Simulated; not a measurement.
# CH5AlFN (SMILES C[NH][AlH][F]): HF/def2-SVP

Aim: the vertical ionisation energy of CH5AlFN at HF/def2-SVP, from 2 runs. 

The results are computed with an electronic-structure code.

122 further runs of the same task are left out: 122 set aside as unsound or not needed. Runs told in other sessions of the task aren't counted.

### Step 1. The system as given

CH5AlFN: 9 atoms, total charge 0, spin state singlet. As SMILES, `C[NH][AlH][F]`. Geometry: relaxed at PBE0-D4/def2-TZVP. This is one conformer, not always the lowest.

Bond lengths: C1–N2 1.448 Å, N2–Al3 1.758 Å, Al3–F4 1.652 Å, C1–H5 1.096 Å, C1–H6 1.093 Å, C1–H7 1.096 Å, N2–H8 1.009 Å, Al3–H9 1.571 Å. Some angles: C1–N2–Al3 127.2°, N2–Al3–F4 117.9°, C1–N2–H8 112.3°, Al3–N2–H8 120.5°, N2–C1–H5 112.3°, N2–C1–H6 110.0°, N2–C1–H7 112.3°, N2–Al3–H9 122.1°, F4–Al3–H9 120.1°, H5–C1–H6 107.1°.

### Step 2. The energy at HF/def2-SVP

in.yaml reads:

```yaml
crystal:
  periodic: [false, false, false]
  atoms:
    - symbol: C
      position_ang: [-0.498500, 0.834500, -0.836100]
    - symbol: "N"
      position_ang: [-0.009500, -0.442400, -0.359300]
    - symbol: Al
      position_ang: [0.650300, -0.801700, 1.230200]
    - symbol: F
      position_ang: [1.143100, -2.349500, 1.529300]
    - symbol: H
      position_ang: [-1.557500, 0.796500, -1.116400]
    - symbol: H
      position_ang: [-0.401400, 1.589000, -0.050800]
    - symbol: H
      position_ang: [0.064700, 1.198400, -1.703100]
    - symbol: H
      position_ang: [-0.081000, -1.165900, -1.058800]
    - symbol: H
      position_ang: [0.778300, 0.294800, 2.347800]
basis:
  gaussian:
    orbitals: def2-SVP
hamiltonian:
  xc: hf
output: {orbitals: {seedname: orbitals}}
accuracy: high
```

Run with:

```
$ dft run in.yaml --threads 1 --pin off --max-ram 2610MiB --events-out events.jsonl --progress --plain --runs-dir runs
```

Output:

```text
Warning: RAYON_NUM_THREADS=1 ignored (pool sized by the plan → 1); use --threads N
Functional definition: HF
  name "HF"
  exchange = exact_x
  correlation = 0
1942 factors; integrals over basis functions are off by at most 8.1e-9 eV
mean field evaluation 1: about -11873.0913 eV, gradient 4.0e1 eV
mean field evaluation 2: about -11873.1758 eV, gradient 4.0e1 eV
mean field evaluation 4: about -11876.5805 eV, gradient 2.7e0 eV
mean field evaluation 8: about -11876.6172 eV, gradient 1.3e-1 eV
mean field evaluation 16: about -11876.6173 eV, gradient 9.7e-9 eV
mean field -11876.61733475 eV, -436.4576367917 hartree, gradient 9.7e-9 eV, S^2 0.000000; 0 other end points of the search recorded, 0 dependent functions left out
reference -11876.61733475 eV, -436.4576367917 hartree; 20, 20 occupied and 65, 65 virtual orbitals, 1942 factors
Total energy: -11876.61733475 eV, -436.4576367917 hartree
```

Wall time 2 s (1 thread of Arm Neoverse V2, shared host); peak memory 0.22 GiB.

### Step 3. The doublet cation

in.yaml, as its differences from that of step 2:

```diff
@@ -24,5 +24,9 @@
     orbitals: def2-SVP
+total_charge: 1
+magnetization:
+  spin_polarized: true
+  initial_magnetization: 1
 hamiltonian:
   xc: hf
+accuracy: high
 output: {orbitals: {seedname: orbitals}}
-accuracy: high
```

Run with:

```
$ dft run in.yaml --threads 1 --pin off --max-ram 2610MiB --events-out events.jsonl --progress --plain --runs-dir runs
```

Output:

```text
Warning: RAYON_NUM_THREADS=1 ignored (pool sized by the plan → 1); use --threads N
[... 4 set-up lines as earlier in the session ...]
1943 factors; integrals over basis functions are off by at most 8.1e-9 eV
mean field evaluation 1: about -11862.0830 eV, gradient 3.8e1 eV
mean field evaluation 2: about -11862.1692 eV, gradient 3.8e1 eV
mean field evaluation 4: about -11868.2146 eV, gradient 3.6e0 eV
mean field evaluation 8: about -11868.4723 eV, gradient 9.5e-1 eV
mean field evaluation 16: about -11868.4919 eV, gradient 1.3e-6 eV
mean field evaluation 32: about -11861.1229 eV, gradient 2.9e1 eV
mean field -11868.49188609 eV, -436.1590320610 hartree, gradient 4.7e-8 eV, S^2 0.760636; 0 other end points of the search recorded, 0 dependent functions left out
reference -11868.49188609 eV, -436.1590320610 hartree; 20, 19 occupied and 65, 66 virtual orbitals, 1943 factors
Total energy: -11868.49188609 eV, -436.1590320610 hartree
```

It took 3.3 s on 1 thread of Arm Neoverse V2, shared host; peak memory 0.33 GiB.

### Step 4. Results

At HF/def2-SVP:

| quantity | value |
| --- | --- |
| singlet CH5AlFN: total energy | -436.45764 Eh |
| singlet CH5AlFN: HOMO energy | -10.30 eV |
| singlet CH5AlFN: LUMO energy | 2.78 eV |
| singlet CH5AlFN: HOMO–LUMO gap | 13.08 eV |
| doublet cation: total energy | -436.15903 Eh |
| doublet cation: HOMO energy (highest over α and β) | -18.08 eV |
| doublet cation: LUMO energy (lowest over α and β) | -6.46 eV |
| doublet cation: ⟨S²⟩ | 0.761 |
| vertical ionisation energy (to the doublet cation) | 8.125 eV |

What this shows: Removing an electron at fixed nuclei costs 8.13 eV (187 kcal/mol). −ε(HOMO) before ionisation, 10.30 eV, is 2.17 eV above this ionisation energy.
